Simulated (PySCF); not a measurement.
# Ge2H7PS: core binding energies at several levels of theory

Aim: compute the core binding energies of Ge2H7PS (`[PH2][GeH2][S][GeH3]`) at several levels, and see how far they spread and what each costs.

The runs use PySCF 2.14.0, with density-fitted response routines of our own; the level of theory stands in each step. All values are computed, except where a source is named. Atoms are numbered from 0 throughout.

### 1 The molecule as given

11 atoms, charge 0, multiplicity 1; geometry from: GFN2-xTB. The atoms were then displaced at random by about 0.01 Å, so the start is not that level's minimum.

Bonds of the start (Å): P0–Ge1 2.29, Ge1–S2 2.22, S2–Ge3 2.22, P0–H4 1.41, P0–H5 1.40, Ge1–H6 1.51, Ge1–H7 1.52, Ge3–H8 1.50, Ge3–H9 1.47, Ge3–H10 1.50.

### 2 Relaxing the molecule at PBE0-D3(BJ)/def2-SVP

Job settings and geometry (Å):

```
{"job": {"xc": "PBE0", "basis": "def2-SVP", "d3": "d3bj", "grid": 1, "shake": 0.01, "kind": "geom"}, "charge": 0, "multiplicity": 1}
P     -1.812590     0.105810    -1.282980
Ge    -0.931500    -0.538530     0.728760
S      0.807700     0.691320     1.352420
Ge     2.169810     0.359660    -0.375300
H     -2.196110     1.367080    -0.789500
H     -3.070080    -0.418980    -0.971790
H     -1.816270    -0.480520     1.956120
H     -0.454930    -1.980280     0.637980
H      1.590530     1.021110    -1.589900
H      3.453780     0.960440     0.000360
H      2.297760    -1.112930    -0.641920
```

Launch:

```
$ OMP_NUM_THREADS=1 python probes_run.py task.json out
```

One launch serves the whole session: the jobs run in the order shown.

Standard output:

```text
step   0  E = -4896.25346857  max force = 0.023350
step   1  E = -4896.25848504  max force = 0.007424
step   2  E = -4896.25913516  max force = 0.001045
step   3  E = -4896.25916054  max force = 0.000344
step   4  E = -4896.25919267  max force = 0.001537
step   5  E = -4896.25921834  max force = 0.002170
step   6  E = -4896.25925351  max force = 0.001573
step   7  E = -4896.25929065  max force = 0.000390
step   8  E = -4896.25929932  max force = 0.000473
step   9  E = -4896.25930312  max force = 0.000475
step  10  E = -4896.25930767  max force = 0.000332
optimisation converged
```

It took 97 s on 1 thread of Arm Neoverse V2, shared host; peak memory 0.58 GiB.

Along the way:

| step | energy from step 0 (eV) | largest force component (eV/Å) |
| --- | --- | --- |
| 0 | 0.0000 | 1.2007 |
| 1 | -0.1365 | 0.3818 |
| 2 | -0.1542 | 0.0537 |
| 3 | -0.1549 | 0.0177 |
| 4 | -0.1558 | 0.0790 |
| 5 | -0.1565 | 0.1116 |
| 6 | -0.1574 | 0.0809 |
| 7 | -0.1584 | 0.0201 |
| 8 | -0.1587 | 0.0243 |
| 9 | -0.1588 | 0.0244 |
| 10 | -0.1589 | 0.0171 |

Distances of close pairs at the start and the end, largest changes first:

```csv
bond,before (Å),after (Å),change (Å)
Ge3–H9,1.467,1.536,+0.070
P0–Ge1,2.289,2.327,+0.038
Ge3–H8,1.499,1.537,+0.038
Ge3–H10,1.502,1.539,+0.037
P0–H5,1.398,1.430,+0.033
Ge1–H6,1.514,1.539,+0.025
Ge1–H7,1.521,1.542,+0.020
P0–H4,1.408,1.428,+0.020
```

The end geometry stands in the next job.

| at the end point | value |
| --- | --- |
| point group (found at 0.08 Å tolerance) | C1 |
| rotational constants (GHz, main isotopes) | 2.405, 0.873, 0.697 |
| dipole moment (D) | 1.26 |

### 3 X-ray photoelectron lines: SCAN, X2C

Job settings and geometry (Å):

```
{"job": {"kind": "xps"}, "charge": 0, "multiplicity": 1}
P     -1.836174     0.222206    -1.076897
Ge    -0.980093    -0.433238     0.984912
S      0.840085     0.785438     1.397833
Ge     1.984896     0.402388    -0.481001
H     -2.384388     1.431277    -0.551172
H     -3.051964    -0.512781    -0.909669
H     -1.917652    -0.166567     2.176156
H     -0.614498    -1.928921     0.907741
H      1.501196     1.327929    -1.608888
H      3.449823     0.705344    -0.130943
H      1.810907    -1.070252    -0.893152
```

With the program's defaults for keys left out, this is: delta-SCF UKS SCAN, pcX-2 on the ionised atom, pcseg-1 elsewhere, spin-free X2C.

Standard output:

```text
ground state, core basis on atom 0 (P), 167 functions
  cycle   1  E = -4933.52200263  |g| = 3.47e-01
  cycle   2  E = -4933.46257109  |g| = 5.30e-01
  cycle   3  E = -4933.55453335  |g| = 7.98e-02
  cycle   4  E = -4933.55660350  |g| = 3.48e-02
  cycle   5  E = -4933.55698683  |g| = 7.07e-03
  cycle   6  E = -4933.55700210  |g| = 2.65e-03
  cycle   7  E = -4933.55700802  |g| = 8.84e-04
  cycle   8  E = -4933.55700276  |g| = 1.73e-04
  E(ground) = -4933.82519349 Eh
hole in P 1s of atom 0
  cycle   1  E = -4853.38651674  |g| = 4.72e+00
  cycle   2  E = -4851.00194289  |g| = 2.76e+00
  cycle   3  E = -4843.68663493  |g| = 2.75e+00
  cycle   4  E = -4854.49179559  |g| = 3.11e-01
  cycle   5  E = -4854.48333182  |g| = 3.22e-01
  cycle   6  E = -4854.54647138  |g| = 4.53e-02
  cycle   7  E = -4854.54755015  |g| = 2.36e-02
  cycle   8  E = -4854.54787617  |g| = 8.10e-03
  cycle   9  E = -4854.54792147  |g| = 1.32e-03
  cycle  10  E = -4854.54792480  |g| = 6.67e-04
  cycle  11  E = -4854.54792403  |g| = 2.45e-04
  E(ion) = -4854.81722093 Eh   <S^2> = 0.7521   hole on atom = 1.000   binding energy = 2149.916 eV
hole in P 2p of atom 0
  cycle   1  E = -4928.12437024  |g| = 1.39e+00
  cycle   2  E = -4925.87756585  |g| = 1.91e+00
  cycle   3  E = -4927.92600250  |g| = 8.39e-01
  cycle   4  E = -4928.50930048  |g| = 1.47e-01
  cycle   5  E = -4928.51504920  |g| = 1.20e-01
  cycle   6  E = -4928.52506814  |g| = 2.61e-02
  cycle   7  E = -4928.52550978  |g| = 7.16e-03
  cycle   8  E = -4928.52554485  |g| = 2.90e-03
  cycle   9  E = -4928.52554781  |g| = 1.04e-03
  cycle  10  E = -4928.52554967  |g| = 5.46e-04
  cycle  11  E = -4928.52554758  |g| = 2.50e-04
  E(ion) = -4928.80410401 Eh   <S^2> = 0.7537   hole on atom = 1.002   binding energy = 136.631 eV
  2p3/2 = 136.398 eV   2p1/2 = 137.289 eV
ground state, core basis on atom 2 (S), 167 functions
  cycle   1  E = -4933.58859440  |g| = 4.07e-01
  cycle   2  E = -4933.58730903  |g| = 7.83e-02
  cycle   3  E = -4933.58382436  |g| = 1.27e-01
  cycle   4  E = -4933.58957134  |g| = 1.11e-02
  cycle   5  E = -4933.58960603  |g| = 4.19e-03
  cycle   6  E = -4933.58961245  |g| = 5.44e-04
  cycle   7  E = -4933.58961070  |g| = 1.96e-04
  E(ground) = -4933.87383739 Eh
hole in S 1s of atom 2
  cycle   1  E = -4841.35752323  |g| = 5.08e+00
  cycle   2  E = -4840.58739227  |g| = 2.50e+00
  cycle   3  E = -4834.02038065  |g| = 2.47e+00
  cycle   4  E = -4842.41177577  |g| = 4.58e-01
  cycle   5  E = -4842.57927888  |g| = 1.69e-01
  cycle   6  E = -4842.59272476  |g| = 1.08e-01
  cycle   7  E = -4842.59993579  |g| = 2.14e-02
  cycle   8  E = -4842.60020373  |g| = 1.11e-02
  cycle   9  E = -4842.60028351  |g| = 2.36e-03
  cycle  10  E = -4842.60028598  |g| = 6.82e-04
  cycle  11  E = -4842.60028711  |g| = 1.42e-04
  E(ion) = -4842.87618260 Eh   <S^2> = 0.7513   hole on atom = 1.000   binding energy = 2476.172 eV
hole in S 2p of atom 2
  cycle   1  E = -4926.91664905  |g| = 1.53e+00
  cycle   2  E = -4926.53200329  |g| = 1.45e+00
  cycle   3  E = -4927.26641394  |g| = 3.94e-01
  cycle   4  E = -4927.36595356  |g| = 1.46e-01
  cycle   5  E = -4927.38021113  |g| = 5.19e-02
  cycle   6  E = -4927.38201994  |g| = 1.83e-02
  cycle   7  E = -4927.38223773  |g| = 5.61e-03
  cycle   8  E = -4927.38226068  |g| = 1.23e-03
  cycle   9  E = -4927.38226117  |g| = 6.00e-04
  cycle  10  E = -4927.38226091  |g| = 2.03e-04
  E(ion) = -4927.67387269 Eh   <S^2> = 0.7534   hole on atom = 1.001   binding energy = 168.710 eV
  2p3/2 = 168.437 eV   2p1/2 = 169.677 eV
```

It took 24 s on 1 thread of Arm Neoverse V2, shared host; peak memory 0.52 GiB.

Binding energies by hole, beside the orbital energy of the ground state; the difference holds orbital relaxation and, for a density functional, its self-interaction error:

```
     hole  stands for                   environment  ΔSCF (eV; 2p as the shell's mean)  −ε (eV)   ⟨S²⟩
P1s on P0          P0  phosphorus bonded to Ge, 2 H                            2149.92   2093.0  0.752
P2p on P0          P0  phosphorus bonded to Ge, 2 H                             136.70    126.0  0.754
S1s on S2          S2         sulfur bonded to 2 Ge                            2476.17   2414.8  0.751
S2p on S2          S2         sulfur bonded to 2 Ge                             168.85    157.9  0.753
```

With the spin-orbit splitting: P0 2p3/2 136.40, 2p1/2 137.29 eV; S2 2p3/2 168.44, 2p1/2 169.68 eV. The table gives each 2p level as the mean over the whole 2p shell (two parts 2p3/2, one part 2p1/2), which differs a little from the single hole in the log.

### 4 Core-electron binding energies: B3LYP, X2C

Settings changed since step 3:

```diff
@@ -1,2 +1,2 @@
-{"job": {"kind": "xps"}, "charge": 0, "multiplicity": 1}
+{"job": {"kind": "xps", "xc": "B3LYP"}, "charge": 0, "multiplicity": 1}
 P     -1.836174     0.222206    -1.076897
```

Level: delta-SCF UKS B3LYP, pcX-2 on the ionised atom, pcseg-1 elsewhere, spin-free X2C.

Standard output:

```text
ground state, core basis on atom 0 (P), 167 functions
  cycle   1  E = -4933.68123341  |g| = 3.08e-01
  cycle   2  E = -4933.65253037  |g| = 4.17e-01
  cycle   3  E = -4933.71220234  |g| = 4.27e-02
  cycle   4  E = -4933.71276649  |g| = 1.93e-02
  cycle   5  E = -4933.71288130  |g| = 3.43e-03
  cycle   6  E = -4933.71288805  |g| = 1.13e-03
  cycle   7  E = -4933.71288584  |g| = 2.15e-04
  E(ground) = -4933.72059511 Eh
hole in P 1s of atom 0
  cycle   1  E = -4853.61443256  |g| = 4.76e+00
  cycle   2  E = -4852.00319552  |g| = 2.56e+00
  cycle   3  E = -4846.34801768  |g| = 2.42e+00
  cycle   4  E = -4854.72777739  |g| = 2.42e-01
  cycle   5  E = -4854.74476835  |g| = 2.03e-01
  cycle   6  E = -4854.76858067  |g| = 2.91e-02
  cycle   7  E = -4854.76906464  |g| = 1.17e-02
  cycle   8  E = -4854.76914820  |g| = 4.38e-03
  cycle   9  E = -4854.76916474  |g| = 6.51e-04
  cycle  10  E = -4854.76916463  |g| = 1.80e-04
  E(ion) = -4854.77685380 Eh   <S^2> = 0.7519   hole on atom = 1.000   binding energy = 2148.169 eV
hole in P 2p of atom 0
  cycle   1  E = -4928.30670867  |g| = 1.37e+00
  cycle   2  E = -4926.54099347  |g| = 1.70e+00
  cycle   3  E = -4928.23601644  |g| = 7.36e-01
  cycle   4  E = -4928.68582488  |g| = 1.12e-01
  cycle   5  E = -4928.69458988  |g| = 7.76e-02
  cycle   6  E = -4928.69874048  |g| = 1.44e-02
  cycle   7  E = -4928.69887664  |g| = 3.59e-03
  cycle   8  E = -4928.69888091  |g| = 1.42e-03
  cycle   9  E = -4928.69888203  |g| = 3.75e-04
  E(ion) = -4928.70658508 Eh   <S^2> = 0.7525   hole on atom = 1.002   binding energy = 136.438 eV
  2p3/2 = 136.204 eV   2p1/2 = 137.088 eV
ground state, core basis on atom 2 (S), 167 functions
  cycle   1  E = -4933.75208314  |g| = 2.22e-01
  cycle   2  E = -4933.75215769  |g| = 3.74e-02
  cycle   3  E = -4933.75216702  |g| = 2.65e-02
  cycle   4  E = -4933.75233253  |g| = 5.30e-03
  cycle   5  E = -4933.75234106  |g| = 1.33e-03
  cycle   6  E = -4933.75234278  |g| = 1.15e-04
  E(ground) = -4933.75992664 Eh
hole in S 1s of atom 2
  cycle   1  E = -4841.60383281  |g| = 5.14e+00
  cycle   2  E = -4841.85962740  |g| = 2.22e+00
  cycle   3  E = -4842.30300153  |g| = 9.68e-01
  cycle   4  E = -4842.77590556  |g| = 3.06e-01
  cycle   5  E = -4842.83411778  |g| = 4.72e-02
  cycle   6  E = -4842.83524105  |g| = 2.41e-02
  cycle   7  E = -4842.83560867  |g| = 2.11e-03
  cycle   8  E = -4842.83561161  |g| = 6.53e-04
  cycle   9  E = -4842.83561344  |g| = 1.66e-04
  E(ion) = -4842.84334942 Eh   <S^2> = 0.7516   hole on atom = 1.000   binding energy = 2473.966 eV
hole in S 2p of atom 2
  cycle   1  E = -4927.10972871  |g| = 1.53e+00
  cycle   2  E = -4926.97983711  |g| = 1.30e+00
  cycle   3  E = -4927.52773940  |g| = 2.28e-01
  cycle   4  E = -4927.55876261  |g| = 9.34e-02
  cycle   5  E = -4927.56473566  |g| = 2.01e-02
  cycle   6  E = -4927.56502658  |g| = 2.24e-03
  cycle   7  E = -4927.56502768  |g| = 1.06e-03
  cycle   8  E = -4927.56502793  |g| = 1.72e-04
  E(ion) = -4927.57285924 Eh   <S^2> = 0.7520   hole on atom = 1.001   binding energy = 168.359 eV
  2p3/2 = 168.049 eV   2p1/2 = 169.275 eV
```

Run time: 44 s. Hardware: 1 thread of Arm Neoverse V2, shared host; peak memory 0.79 GiB.

The holes in one table. −ε is the ground-state orbital energy:

```csv
hole,stands for,environment,ΔSCF (eV; 2p as the shell's mean),−ε (eV),⟨S²⟩
P1s on P0,P0,"phosphorus bonded to Ge, 2 H",2148.17,2102.5,0.752
P2p on P0,P0,"phosphorus bonded to Ge, 2 H",136.50,128.2,0.752
S1s on S2,S2,sulfur bonded to 2 Ge,2473.97,2424.9,0.752
S2p on S2,S2,sulfur bonded to 2 Ge,168.46,160.1,0.752
```

With the spin-orbit splitting: P0 2p3/2 136.20, 2p1/2 137.09 eV; S2 2p3/2 168.05, 2p1/2 169.28 eV. The table gives each 2p level as the mean over the whole 2p shell (two parts 2p3/2, one part 2p1/2), which differs a little from the single hole in the log.

### 5 Core-electron binding energies: PBE0, X2C

Settings changed since step 4:

```diff
@@ -1,2 +1,2 @@
-{"job": {"kind": "xps", "xc": "B3LYP"}, "charge": 0, "multiplicity": 1}
+{"job": {"kind": "xps", "xc": "PBE0"}, "charge": 0, "multiplicity": 1}
 P     -1.836174     0.222206    -1.076897
```

With the program's defaults for keys left out, this is: delta-SCF UKS PBE0, pcX-2 on the ionised atom, pcseg-1 elsewhere, spin-free X2C.

Standard output:

```text
ground state, core basis on atom 0 (P), 167 functions
  cycle   1  E = -4932.73971328  |g| = 2.88e-01
  cycle   2  E = -4932.72383766  |g| = 3.54e-01
  cycle   3  E = -4932.76710046  |g| = 3.59e-02
  cycle   4  E = -4932.76749658  |g| = 1.59e-02
  cycle   5  E = -4932.76758098  |g| = 2.93e-03
  cycle   6  E = -4932.76758247  |g| = 7.83e-04
  cycle   7  E = -4932.76758149  |g| = 1.97e-04
  E(ground) = -4932.77376413 Eh
hole in P 1s of atom 0
  cycle   1  E = -4852.69522983  |g| = 4.76e+00
  cycle   2  E = -4851.34257563  |g| = 2.39e+00
  cycle   3  E = -4846.23991147  |g| = 2.44e+00
  cycle   4  E = -4853.81832402  |g| = 2.30e-01
  cycle   5  E = -4853.82958829  |g| = 1.80e-01
  cycle   6  E = -4853.84926406  |g| = 2.38e-02
  cycle   7  E = -4853.84963225  |g| = 8.79e-03
  cycle   8  E = -4853.84967936  |g| = 2.90e-03
  cycle   9  E = -4853.84968670  |g| = 4.87e-04
  E(ion) = -4853.85584930 Eh   <S^2> = 0.7519   hole on atom = 1.000   binding energy = 2147.466 eV
hole in P 2p of atom 0
  cycle   1  E = -4927.37043399  |g| = 1.36e+00
  cycle   2  E = -4927.29427273  |g| = 1.11e+00
  cycle   3  E = -4927.71141986  |g| = 2.57e-01
  cycle   4  E = -4927.75212005  |g| = 1.15e-01
  cycle   5  E = -4927.76113100  |g| = 3.52e-02
  cycle   6  E = -4927.76196088  |g| = 4.24e-03
  cycle   7  E = -4927.76197464  |g| = 1.57e-03
  cycle   8  E = -4927.76197622  |g| = 4.86e-04
  E(ion) = -4927.76814550 Eh   <S^2> = 0.7529   hole on atom = 1.002   binding energy = 136.210 eV
  2p3/2 = 135.974 eV   2p1/2 = 136.856 eV
ground state, core basis on atom 2 (S), 167 functions
  cycle   1  E = -4932.80798590  |g| = 2.76e-01
  cycle   2  E = -4932.80806737  |g| = 2.82e-02
  cycle   3  E = -4932.80807195  |g| = 2.06e-02
  cycle   4  E = -4932.80816433  |g| = 3.62e-03
  cycle   5  E = -4932.80816642  |g| = 8.28e-04
  cycle   6  E = -4932.80816806  |g| = 7.83e-05
  E(ground) = -4932.81429141 Eh
hole in S 1s of atom 2
  cycle   1  E = -4840.67986611  |g| = 5.14e+00
  cycle   2  E = -4841.07391730  |g| = 2.08e+00
  cycle   3  E = -4841.53369998  |g| = 8.22e-01
  cycle   4  E = -4841.87029135  |g| = 2.56e-01
  cycle   5  E = -4841.91128809  |g| = 3.49e-02
  cycle   6  E = -4841.91191559  |g| = 1.68e-02
  cycle   7  E = -4841.91209510  |g| = 1.55e-03
  cycle   8  E = -4841.91209354  |g| = 4.93e-04
  E(ion) = -4841.91834845 Eh   <S^2> = 0.7517   hole on atom = 1.000   binding energy = 2473.405 eV
hole in S 2p of atom 2
  cycle   1  E = -4926.17006978  |g| = 1.52e+00
  cycle   2  E = -4926.12898925  |g| = 1.20e+00
  cycle   3  E = -4926.59718591  |g| = 1.98e-01
  cycle   4  E = -4926.62113964  |g| = 7.74e-02
  cycle   5  E = -4926.62526513  |g| = 1.52e-02
  cycle   6  E = -4926.62542745  |g| = 1.82e-03
  cycle   7  E = -4926.62542864  |g| = 8.68e-04
  cycle   8  E = -4926.62543098  |g| = 1.46e-04
  E(ion) = -4926.63176576 Eh   <S^2> = 0.7523   hole on atom = 1.001   binding energy = 168.235 eV
  2p3/2 = 167.923 eV   2p1/2 = 169.146 eV
```

Run time: 42 s. Hardware: 1 thread of Arm Neoverse V2, shared host; peak memory 0.78 GiB.

Binding energies by hole, beside the orbital energy of the ground state; the difference holds orbital relaxation and, for a density functional, its self-interaction error:

```csv
hole,stands for,environment,ΔSCF (eV; 2p as the shell's mean),−ε (eV),⟨S²⟩
P1s on P0,P0,"phosphorus bonded to Ge, 2 H",2147.47,2106.7,0.752
P2p on P0,P0,"phosphorus bonded to Ge, 2 H",136.27,129.2,0.753
S1s on S2,S2,sulfur bonded to 2 Ge,2473.40,2429.6,0.752
S2p on S2,S2,sulfur bonded to 2 Ge,168.33,161.3,0.752
```

With the spin-orbit splitting: P0 2p3/2 135.97, 2p1/2 136.86 eV; S2 2p3/2 167.92, 2p1/2 169.15 eV. The table gives each 2p level as the mean over the whole 2p shell (two parts 2p3/2, one part 2p1/2), which differs a little from the single hole in the log.

### 6 Core holes by ΔSCF: PBE, X2C

Settings changed since step 5:

```diff
@@ -1,2 +1,2 @@
-{"job": {"kind": "xps", "xc": "PBE0"}, "charge": 0, "multiplicity": 1}
+{"job": {"kind": "xps", "xc": "PBE"}, "charge": 0, "multiplicity": 1}
 P     -1.836174     0.222206    -1.076897
```

With the program's defaults for keys left out, this is: delta-SCF UKS PBE, pcX-2 on the ionised atom, pcseg-1 elsewhere, spin-free X2C.

Standard output:

```text
ground state, core basis on atom 0 (P), 167 functions
  cycle   1  E = -4932.58034012  |g| = 3.36e-01
  cycle   2  E = -4932.50998504  |g| = 5.47e-01
  cycle   3  E = -4932.61240880  |g| = 8.77e-02
  cycle   4  E = -4932.61499694  |g| = 3.60e-02
  cycle   5  E = -4932.61542267  |g| = 6.86e-03
  cycle   6  E = -4932.61543077  |g| = 3.08e-03
  cycle   7  E = -4932.61543725  |g| = 7.13e-04
  cycle   8  E = -4932.61543924  |g| = 9.12e-05
  E(ground) = -4932.62399603 Eh
hole in P 1s of atom 0
  cycle   1  E = -4852.58163432  |g| = 4.79e+00
  cycle   2  E = -4848.86350335  |g| = 3.19e+00
  cycle   3  E = -4836.46900555  |g| = 3.23e+00
  cycle   4  E = -4853.65771321  |g| = 3.52e-01
  cycle   5  E = -4853.58448001  |g| = 4.88e-01
  cycle   6  E = -4853.74318160  |g| = 4.29e-02
  cycle   7  E = -4853.74431450  |g| = 2.36e-02
  cycle   8  E = -4853.74471408  |g| = 7.28e-03
  cycle   9  E = -4853.74474901  |g| = 1.77e-03
  cycle  10  E = -4853.74475243  |g| = 5.72e-04
  cycle  11  E = -4853.74475317  |g| = 1.93e-04
  E(ion) = -4853.75329266 Eh   <S^2> = 0.7515   hole on atom = 1.000   binding energy = 2146.181 eV
hole in P 2p of atom 0
  cycle   1  E = -4927.23018524  |g| = 1.38e+00
  cycle   2  E = -4924.28577235  |g| = 2.21e+00
  cycle   3  E = -4927.02427007  |g| = 8.29e-01
  cycle   4  E = -4927.58788075  |g| = 2.29e-01
  cycle   5  E = -4927.60821998  |g| = 1.45e-01
  cycle   6  E = -4927.62375712  |g| = 2.96e-02
  cycle   7  E = -4927.62437421  |g| = 8.60e-03
  cycle   8  E = -4927.62441322  |g| = 4.19e-03
  cycle   9  E = -4927.62442704  |g| = 1.13e-03
  cycle  10  E = -4927.62442941  |g| = 2.89e-04
  E(ion) = -4927.63297409 Eh   <S^2> = 0.7517   hole on atom = 1.002   binding energy = 135.813 eV
  2p3/2 = 135.585 eV   2p1/2 = 136.476 eV
ground state, core basis on atom 2 (S), 167 functions
  cycle   1  E = -4932.65579732  |g| = 3.53e-01
  cycle   2  E = -4932.65574459  |g| = 4.78e-02
  cycle   3  E = -4932.65541595  |g| = 4.99e-02
  cycle   4  E = -4932.65609105  |g| = 9.81e-03
  cycle   5  E = -4932.65612188  |g| = 3.41e-03
  cycle   6  E = -4932.65612696  |g| = 4.21e-04
  E(ground) = -4932.66459511 Eh
hole in S 1s of atom 2
  cycle   1  E = -4840.56845332  |g| = 5.18e+00
  cycle   2  E = -4838.84395360  |g| = 2.86e+00
  cycle   3  E = -4828.22004447  |g| = 2.92e+00
  cycle   4  E = -4841.61783338  |g| = 4.40e-01
  cycle   5  E = -4841.75959765  |g| = 2.34e-01
  cycle   6  E = -4841.79652707  |g| = 1.32e-01
  cycle   7  E = -4841.80820117  |g| = 3.06e-02
  cycle   8  E = -4841.80881598  |g| = 8.05e-03
  cycle   9  E = -4841.80885711  |g| = 2.36e-03
  cycle  10  E = -4841.80886048  |g| = 5.65e-04
  cycle  11  E = -4841.80885809  |g| = 1.08e-04
  E(ion) = -4841.81750557 Eh   <S^2> = 0.7513   hole on atom = 1.000   binding energy = 2472.075 eV
hole in S 2p of atom 2
  cycle   1  E = -4926.03005449  |g| = 1.54e+00
  cycle   2  E = -4924.45652874  |g| = 1.94e+00
  cycle   3  E = -4926.13145843  |g| = 6.48e-01
  cycle   4  E = -4926.46149652  |g| = 1.95e-01
  cycle   5  E = -4926.48280348  |g| = 7.88e-02
  cycle   6  E = -4926.48736520  |g| = 2.18e-02
  cycle   7  E = -4926.48770061  |g| = 6.31e-03
  cycle   8  E = -4926.48771955  |g| = 2.12e-03
  cycle   9  E = -4926.48772346  |g| = 5.64e-04
  cycle  10  E = -4926.48772393  |g| = 1.41e-04
  E(ion) = -4926.49648209 Eh   <S^2> = 0.7514   hole on atom = 1.001   binding energy = 167.843 eV
  2p3/2 = 167.552 eV   2p1/2 = 168.788 eV
```

It took 16 s on 1 thread of Arm Neoverse V2, shared host; peak memory 0.52 GiB.

Binding energies by hole, beside the orbital energy of the ground state; the difference holds orbital relaxation and, for a density functional, its self-interaction error:

```
     hole  stands for                   environment  ΔSCF (eV; 2p as the shell's mean)  −ε (eV)   ⟨S²⟩
P1s on P0          P0  phosphorus bonded to Ge, 2 H                            2146.18   2081.7  0.751
P2p on P0          P0  phosphorus bonded to Ge, 2 H                             135.88    123.1  0.752
S1s on S2          S2         sulfur bonded to 2 Ge                            2472.08   2402.8  0.751
S2p on S2          S2         sulfur bonded to 2 Ge                             167.96    154.6  0.751
```

With the spin-orbit splitting: P0 2p3/2 135.58, 2p1/2 136.48 eV; S2 2p3/2 167.55, 2p1/2 168.79 eV. The table gives each 2p level as the mean over the whole 2p shell (two parts 2p3/2, one part 2p1/2), which differs a little from the single hole in the log.

(Continued in part 2 of 2.)
